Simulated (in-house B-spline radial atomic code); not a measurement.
**Ts⁴³⁺: excited configurations**

Wanted: excitation energies of Ts⁴³⁺ as differences of total energies (ΔSCF).

The numbers are computed with in-house B-spline radial atomic code version 1 (Dirac-Hartree-Fock, average of configuration, Fermi nucleus, basis-set limit), except any that are marked as measured or tabulated.

### 1 The atom as given

- element: tennessine (Z = 117)
- charge: +43
- electrons: 74
- configuration: [Xe] 4f14 5d6
- Hamiltonian: Dirac-Coulomb
- nucleus: Fermi, rms radius 6.129 fm

The outer shells:

[Xe] 4f14 5d6
```
[Xe] core
4f [↑↓][↑↓][↑↓][↑↓][↑↓][↑↓][↑↓]
5d [↑↓][↑ ][↑ ][↑ ][↑ ]
```

The boxes draw the filling by Hund's rule, which heavy ions in jj coupling don't follow; these runs average over all states of the configuration.

The configuration is taken from the isoelectronic series, and need not be the lowest at this charge.

Settings of the run:

```ini
Z = 117
electrons = 74.0
configuration = [Xe] 4f14 5d6
hamiltonian = dirac
method = hf
spin_polarised = False
nucleus = fermi
rms_radius = 6.128898200322215
mass_number = 294
atomic_mass = 294.21084
speed_of_light = 137.035999084
```

The reference is known from an earlier run: -52544.665110 hartree in all. Up to eight levels, counted from the top:

```tsv
orbital	occupation	energy (eV)	<r> (bohr)
4d5/2	6	-3295.38	0.2504
4f5/2	6	-2754.06	0.2284
4f7/2	8	-2706.50	0.2335
5s1/2	2	-2391.62	0.4001
5p1/2	2	-2260.11	0.4016
5p3/2	4	-1917.01	0.4682
5d3/2	2.4	-1721.60	0.4757
5d5/2	3.6	-1669.25	0.4922
```

### 2 Configuration [Kr] 4d9 4f14 5s2 5p6 5d6 9p1

The settings differ from step 1 so:

```diff
@@ -2,3 +2,3 @@
 electrons = 74.0
-configuration = [Xe] 4f14 5d6
+configuration = [Kr] 4d9 4f14 5s2 5p6 5d6 9p1
 hamiltonian = dirac
```

The program writes no log. Results of the run, from its result record (rounded, main fields):

```text
status: converged
scf [iteration, energy, orbital gradient]:
  - [1, -52135.2262527, 10.4]
  - [2, -52410.4254691, 3.37]
  - [3, -52434.2610095, 1.12]
  - [4, -52437.3184604, 0.391]
  - [5, -52437.7099858, 0.126]
  - [6, -52437.7509359, 0.00233]
  - [7, -52437.7509493, 0.000153]
  - [8, -52437.7509493, 5.96e-06]
  - [9, -52437.7509493, 9.99e-08]
energy [hartree]: {"total": -52437.7509493, "kinetic": 79545.1635232, "nuclear": -145085.827102, "coulomb": 13764.994929, "exact_exchange": -662.082299329}
breit [hartree]: {"gaunt": 105.1955, "retardation": -10.39435, "frequency_dependence": -3.091245}
qed [hartree]: {"uehling": -43.65698, "wichmann_kroll": 2.812221}
recoil [hartree]: 0.04397377
orbitals [hartree, bohr; first row names the columns]:
  - ["name", "occ", "eps", "<r>"]
  - ["1s1/2", 2.0, -8047.7002, 0.0089872]
  - ["2s1/2", 2.0, -1729.2827, 0.036791]
  - ["2p1/2", 2.0, -1691.469, 0.028061]
  - ["2p3/2", 4.0, -1175.691, 0.042381]
  - ["3s1/2", 2.0, -515.52252, 0.098237]
  - ["3p1/2", 2.0, -496.18944, 0.090276]
  - ["3p3/2", 4.0, -369.23902, 0.11557]
  - ["3d3/2", 4.0, -338.27559, 0.098442]
  - ["3d5/2", 6.0, -317.99773, 0.10513]
  - ["4s1/2", 2.0, -192.26939, 0.20969]
  - ["4p1/2", 2.0, -182.46182, 0.20452]
  - ["4p3/2", 4.0, -144.66347, 0.24782]
  - ["4d3/2", 3.6, -129.42809, 0.2381]
  - ["4d5/2", 5.4, -123.54249, 0.24905]
  - ["4f5/2", 6.0, -103.70597, 0.22708]
  - ["4f7/2", 8.0, -101.93982, 0.2321]
  - ["5s1/2", 2.0, -89.664074, 0.39765]
  - ["5p1/2", 2.0, -84.822411, 0.39892]
  - ["5p3/2", 4.0, -71.984649, 0.46452]
  - ["5d3/2", 2.4, -64.776473, 0.47132]
  - ["5d5/2", 3.6, -62.805234, 0.48764]
  - ["9p1/2", 0.33333, -17.064443, 1.9197]
  - ["9p3/2", 0.66667, -15.897419, 2.0617]
sum_r [bohr^k]: {"-1": 1241.479, "1": 17.77424, "2": 9.945151}
energy_minus_base [hartree]: 106.91416
```

Wall time 2.1 s (1 thread, shared host).

energy_minus_base is the energy less that of the reference run.

### 3 [Xe] 4f14 5d5 9d1

The settings differ from step 2 so:

```diff
@@ -2,3 +2,3 @@
 electrons = 74.0
-configuration = [Kr] 4d9 4f14 5s2 5p6 5d6 9p1
+configuration = [Xe] 4f14 5d5 9d1
 hamiltonian = dirac
```

Main fields:

```text
status: converged
scf [iteration, energy, orbital gradient]:
  - [1, -52199.2245536, 10.8]
  - [2, -52470.0648837, 2.95]
  - [3, -52494.0189755, 1.06]
  - [4, -52497.0755509, 0.382]
  - [5, -52497.4615366, 0.107]
  - [6, -52497.5032096, 0.00244]
  - [7, -52497.5032171, 0.000155]
  - [8, -52497.5032172, 6.61e-06]
  - [9, -52497.5032172, 1.05e-07]
energy [hartree]: {"total": -52497.5032172, "kinetic": 79601.5245579, "nuclear": -145280.435861, "coulomb": 13849.0862171, "exact_exchange": -667.678131674}
breit [hartree]: {"gaunt": 105.3168, "retardation": -10.40986, "frequency_dependence": -3.090095}
qed [hartree]: {"uehling": -43.65012, "wichmann_kroll": 2.81177}
recoil [hartree]: 0.04395899
orbitals [hartree, bohr; first row names the columns]:
  - ["name", "occ", "eps", "<r>"]
  - ["1s1/2", 2.0, -8045.9824, 0.0089872]
  - ["2s1/2", 2.0, -1727.57, 0.036792]
  - ["2p1/2", 2.0, -1689.7455, 0.028062]
  - ["2p3/2", 4.0, -1174.001, 0.042385]
  - ["3s1/2", 2.0, -514.04482, 0.09826]
  - ["3p1/2", 2.0, -494.68737, 0.0903]
  - ["3p3/2", 4.0, -367.81648, 0.11562]
  - ["3d3/2", 4.0, -336.81016, 0.098399]
  - ["3d5/2", 6.0, -316.55397, 0.10508]
  - ["4s1/2", 2.0, -191.23531, 0.21002]
  - ["4p1/2", 2.0, -181.44806, 0.20489]
  - ["4p3/2", 4.0, -143.82094, 0.24839]
  - ["4d3/2", 4.0, -128.42451, 0.23907]
  - ["4d5/2", 6.0, -122.57317, 0.25014]
  - ["5s1/2", 2.0, -89.147319, 0.39899]
  - ["5p1/2", 2.0, -84.289715, 0.40037]
  - ["5p3/2", 4.0, -71.571936, 0.46646]
  - ["4f5/2", 6.0, -102.71266, 0.22806]
  - ["4f7/2", 8.0, -100.95967, 0.23315]
  - ["5d3/2", 2.0, -64.442242, 0.47341]
  - ["5d5/2", 3.0, -62.498129, 0.48973]
  - ["9d3/2", 0.4, -15.045444, 2.135]
  - ["9d5/2", 0.6, -14.834905, 2.1661]
sum_r [bohr^k]: {"-1": 1243.142, "1": 17.72916, "2": 10.45046}
energy_minus_base [hartree]: 47.1618924
```

Wall time 2.1 s (1 thread, shared host).

### 4 Run with [Xe] 4f14 5d5 6f1

The settings differ from step 3 so:

```diff
@@ -2,3 +2,3 @@
 electrons = 74.0
-configuration = [Xe] 4f14 5d5 9d1
+configuration = [Xe] 4f14 5d5 6f1
 hamiltonian = dirac
```

Main fields:

```text
status: converged
scf [iteration, energy, orbital gradient]:
  - [1, -52220.7678952, 10.8]
  - [2, -52486.7862814, 2.99]
  - [3, -52512.702036, 1.06]
  - [4, -52515.927692, 0.373]
  - [5, -52516.3120815, 0.11]
  - [6, -52516.3587196, 0.00256]
  - [7, -52516.3587288, 0.000146]
  - [8, -52516.3587288, 5.6e-06]
  - [9, -52516.3587288, 7.51e-08]
energy [hartree]: {"total": -52516.3587288, "kinetic": 79619.4318767, "nuclear": -145373.551792, "coulomb": 13905.7112966, "exact_exchange": -667.950109686}
breit [hartree]: {"gaunt": 105.3182, "retardation": -10.41067, "frequency_dependence": -3.089671}
qed [hartree]: {"uehling": -43.64949, "wichmann_kroll": 2.811728}
recoil [hartree]: 0.04396846
orbitals [hartree, bohr; first row names the columns]:
  - ["name", "occ", "eps", "<r>"]
  - ["1s1/2", 2.0, -8045.1814, 0.0089872]
  - ["2s1/2", 2.0, -1726.7545, 0.036792]
  - ["2p1/2", 2.0, -1688.9343, 0.028062]
  - ["2p3/2", 4.0, -1173.1822, 0.042384]
  - ["3s1/2", 2.0, -513.21889, 0.098261]
  - ["3p1/2", 2.0, -493.86163, 0.090301]
  - ["3p3/2", 4.0, -366.99705, 0.11562]
  - ["3d3/2", 4.0, -335.98756, 0.098403]
  - ["3d5/2", 6.0, -315.73216, 0.10508]
  - ["4s1/2", 2.0, -190.45335, 0.21006]
  - ["4p1/2", 2.0, -180.6643, 0.20493]
  - ["4p3/2", 4.0, -143.05712, 0.24846]
  - ["4d3/2", 4.0, -127.65649, 0.23916]
  - ["4d5/2", 6.0, -121.80982, 0.25024]
  - ["5s1/2", 2.0, -88.448104, 0.39926]
  - ["5p1/2", 2.0, -83.592277, 0.40067]
  - ["5p3/2", 4.0, -70.901605, 0.46695]
  - ["4f5/2", 6.0, -101.94027, 0.22817]
  - ["4f7/2", 8.0, -100.18947, 0.23326]
  - ["5d3/2", 2.0, -63.775528, 0.47405]
  - ["5d5/2", 3.0, -61.837773, 0.49045]
  - ["6f5/2", 0.42857, -33.929212, 0.84659]
  - ["6f7/2", 0.57143, -33.665675, 0.85411]
sum_r [bohr^k]: {"-1": 1243.938, "1": 16.436, "2": 6.097388}
energy_minus_base [hartree]: 28.3063808
```

It took 0.71 s on 1 thread, shared host.

### 5 [Kr] 4d10 4f14 5s2 5p5 5d6 8f1

The settings differ from step 4 so:

```diff
@@ -2,3 +2,3 @@
 electrons = 74.0
-configuration = [Xe] 4f14 5d5 6f1
+configuration = [Kr] 4d10 4f14 5s2 5p5 5d6 8f1
 hamiltonian = dirac
```

Main fields:

```text
status: converged
scf [iteration, energy, orbital gradient]:
  - [1, -52189.7794381, 11.8]
  - [2, -52458.9555916, 3.43]
  - [3, -52484.2532532, 1.19]
  - [4, -52487.425906, 0.41]
  - [5, -52487.8120139, 0.128]
  - [6, -52487.8568632, 0.00232]
  - [7, -52487.8568753, 9.8e-05]
  - [8, -52487.8568753, 5.09e-06]
  - [9, -52487.8568753, 1.08e-07]
energy [hartree]: {"total": -52487.8568753, "kinetic": 79572.1606002, "nuclear": -145242.591528, "coulomb": 13848.6223479, "exact_exchange": -666.048295075}
breit [hartree]: {"gaunt": 105.2248, "retardation": -10.39892, "frequency_dependence": -3.082628}
qed [hartree]: {"uehling": -43.64073, "wichmann_kroll": 2.811006}
recoil [hartree]: 0.04400742
orbitals [hartree, bohr; first row names the columns]:
  - ["name", "occ", "eps", "<r>"]
  - ["1s1/2", 2.0, -8046.2045, 0.0089871]
  - ["2s1/2", 2.0, -1727.6161, 0.036791]
  - ["2p1/2", 2.0, -1689.8171, 0.028061]
  - ["2p3/2", 4.0, -1174.0258, 0.042384]
  - ["3s1/2", 2.0, -514.02847, 0.09826]
  - ["3p1/2", 2.0, -494.66763, 0.090304]
  - ["3p3/2", 4.0, -367.79623, 0.11563]
  - ["3d3/2", 4.0, -336.80257, 0.098396]
  - ["3d5/2", 6.0, -316.54563, 0.10508]
  - ["4s1/2", 2.0, -191.20745, 0.21003]
  - ["4p1/2", 2.0, -181.41696, 0.20504]
  - ["4p3/2", 4.0, -143.78319, 0.24867]
  - ["4d3/2", 4.0, -128.41444, 0.23899]
  - ["4d5/2", 6.0, -122.56472, 0.25008]
  - ["4f5/2", 6.0, -102.69943, 0.22802]
  - ["4f7/2", 8.0, -100.9479, 0.23311]
  - ["5s1/2", 2.0, -88.981615, 0.3988]
  - ["5p1/2", 1.6667, -84.261041, 0.40018]
  - ["5p3/2", 3.3333, -71.563068, 0.46597]
  - ["5d3/2", 2.4, -64.320663, 0.47345]
  - ["5d5/2", 3.6, -62.367309, 0.48968]
  - ["8f5/2", 0.42857, -17.85798, 1.7186]
  - ["8f7/2", 0.57143, -17.760529, 1.7287]
sum_r [bohr^k]: {"-1": 1242.818, "1": 17.33646, "2": 8.65446}
energy_minus_base [hartree]: 56.8082343
```

Wall time 0.79 s (1 thread, shared host).

### 6 Configuration [Xe] 4f13 5d6 8p1

The settings differ from step 5 so:

```diff
@@ -2,3 +2,3 @@
 electrons = 74.0
-configuration = [Kr] 4d10 4f14 5s2 5p5 5d6 8f1
+configuration = [Xe] 4f13 5d6 8p1
 hamiltonian = dirac
```

Main fields:

```text
status: converged
scf [iteration, energy, orbital gradient]:
  - [1, -52170.4320274, 11.1]
  - [2, -52439.8362861, 2.94]
  - [3, -52462.8913507, 1.05]
  - [4, -52465.8543472, 0.381]
  - [5, -52466.234043, 0.106]
  - [6, -52466.2737129, 0.00234]
  - [7, -52466.2737207, 0.000144]
  - [8, -52466.2737207, 5.05e-06]
  - [9, -52466.2737207, 8.99e-08]
energy [hartree]: {"total": -52466.2737207, "kinetic": 79581.8131662, "nuclear": -145161.546522, "coulomb": 13776.7590081, "exact_exchange": -663.299373246}
breit [hartree]: {"gaunt": 105.3396, "retardation": -10.41703, "frequency_dependence": -3.093936}
qed [hartree]: {"uehling": -43.65542, "wichmann_kroll": 2.812134}
recoil [hartree]: 0.04398374
orbitals [hartree, bohr; first row names the columns]:
  - ["name", "occ", "eps", "<r>"]
  - ["1s1/2", 2.0, -8047.0452, 0.0089872]
  - ["2s1/2", 2.0, -1728.7683, 0.036794]
  - ["2p1/2", 2.0, -1690.9058, 0.028064]
  - ["2p3/2", 4.0, -1175.2325, 0.042388]
  - ["3s1/2", 2.0, -515.42232, 0.098255]
  - ["3p1/2", 2.0, -496.05086, 0.090297]
  - ["3p3/2", 4.0, -369.16726, 0.11559]
  - ["3d3/2", 4.0, -338.15522, 0.098374]
  - ["3d5/2", 6.0, -317.90234, 0.10504]
  - ["4s1/2", 2.0, -192.26799, 0.20965]
  - ["4p1/2", 2.0, -182.49029, 0.20449]
  - ["4p3/2", 4.0, -144.65874, 0.24772]
  - ["4d3/2", 4.0, -129.28175, 0.23827]
  - ["4d5/2", 6.0, -123.38543, 0.24925]
  - ["5s1/2", 2.0, -89.525932, 0.39755]
  - ["5p1/2", 2.0, -84.683996, 0.39881]
  - ["5p3/2", 4.0, -71.840753, 0.46447]
  - ["4f5/2", 5.5714, -103.71513, 0.2269]
  - ["4f7/2", 7.4286, -101.94382, 0.23191]
  - ["5d3/2", 2.4, -64.638356, 0.47105]
  - ["5d5/2", 3.6, -62.667437, 0.48734]
  - ["8p1/2", 0.33333, -22.737367, 1.4388]
  - ["8p3/2", 0.66667, -20.952883, 1.5623]
sum_r [bohr^k]: {"-1": 1242.126, "1": 17.29178, "2": 8.008074}
energy_minus_base [hartree]: 78.3913889
```

Wall time 0.78 s (1 thread, shared host).

### 7 The excitation energies

| net move | configuration | energy above the reference (eV) | largest <r> (bohr) |
| --- | --- | --- | --- |
| 5d → 6f | [Xe] 4f14 5d5 6f1 | 770.26 | 0.854 |
| 5d → 9d | [Xe] 4f14 5d5 9d1 | 1283.34 | 2.17 |
| 5p → 8f | [Kr] 4d10 4f14 5s2 5p5 5d6 8f1 | 1545.83 | 1.73 |
| 4f → 8p | [Xe] 4f13 5d6 8p1 | 2133.14 | 1.56 |
| 4d → 9p | [Kr] 4d9 4f14 5s2 5p6 5d6 9p1 | 2909.28 | 2.06 |

Quantum defects of the promoted electron, δ = n − ζ/√(−2ε) with ζ = 44 and ε its orbital energy in hartree:

| promotion | δ |
| --- | --- |
| 5d → 6f | 0.647 |
| 5d → 9d | 0.945 |
| 5p → 8f | 0.626 |
| 4f → 8p | 1.297 |
| 4d → 9p | 1.291 |

The lowest of them is 5d → 6f at 770.26 eV and the highest 4d → 9p at 2909.28 eV. 2 of them lie more than 2 % above the ionisation threshold that Koopmans' theorem gives (1669.25 eV), where such states can decay by emitting an electron. Two partly filled shells share a symmetry and can mix in the average, which may lower the energy, for: 5d → 9d; 4d → 9p. These are averages over configurations, without correlation, not spectroscopic levels.
